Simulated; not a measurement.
# MnI2: the cost of one run

Method: DFT PBE, scalar-relativistic, plane waves, PAW.

## 1. The structure to begin with

It takes space group P6_3/mmc (No. 194, hexagonal). The conventional cell has a = 3.890 Å, b = 3.890 Å, c = 15.132 Å, α = 90.00°, β = 90.00°, γ = 120.00°. Around Mn (site symmetry -6m2) lie 6 I at 2.91 Å. I (site symmetry 3m) is surrounded by 3 Mn at 2.91 Å.

As a file:

```
Mn I
1.0
     3.89032    0.00000    0.00000
    -1.94516    3.36911    0.00000
     0.00000    0.00000   15.13173
Mn I
2 4
Direct
  0.33333 0.66667 0.25000
  0.66667 0.33333 0.75000
  0.33333 0.66667 0.62750
  0.66667 0.33333 0.12750
  0.33333 0.66667 0.87250
  0.66667 0.33333 0.37250
```

(A quick probe on a coarse mesh, which set the mesh and smearing, is not shown.)

## 3. Relaxing cell and atoms

The input, input.yaml:

```yaml
crystal:
  lattice:
    - [3.8903153412, 0.0, 0.0]
    - [-1.9451576706, 3.3691119143, 0.0]
    - [0.0, 0.0, 15.1317313779]
  atoms:
    - { symbol: Mn, position: [0.3333333333, 0.6666666667, 0.25], spin: 4.84 }
    - { symbol: Mn, position: [0.6666666667, 0.3333333333, 0.75], spin: 4.84 }
    - { symbol: I, position: [0.3333333333, 0.6666666667, 0.6275], spin: 0.14 }
    - { symbol: I, position: [0.6666666667, 0.3333333333, 0.1275], spin: 0.14 }
    - { symbol: I, position: [0.3333333333, 0.6666666667, 0.8725], spin: 0.14 }
    - { symbol: I, position: [0.6666666667, 0.3333333333, 0.3725], spin: 0.14 }
basis:
  ecutwfc: 420
kpoints:
  mp_grid: { grid: [12, 12, 2] }
hamiltonian:
  xc: pbe
scf:
  occupations: { method: gaussian, width: 0.02 }
output:
  forces: true
  stress: true
  eigenvalues: true
  populations: true
magnetization:
  spin_polarized: true
relax:
  adjacent_minimum: "off"
  f_tol: 0.01
  max_steps: 80
  cell: { stress_tol: 0.05 }
```

The run is started by

```sh
dft run input.yaml --threads 1 --pin off --max-ram 2560MiB --backend cpu --events-out ev --progress --plain --runs-dir out
```

Q: Estimate wall time and peak memory on 1 thread of Intel Xeon Platinum 8259CL at 2.50GHz (Skylake/Cascade Lake), shared host.

About 9.4 min, with a peak of 1.1 GiB.
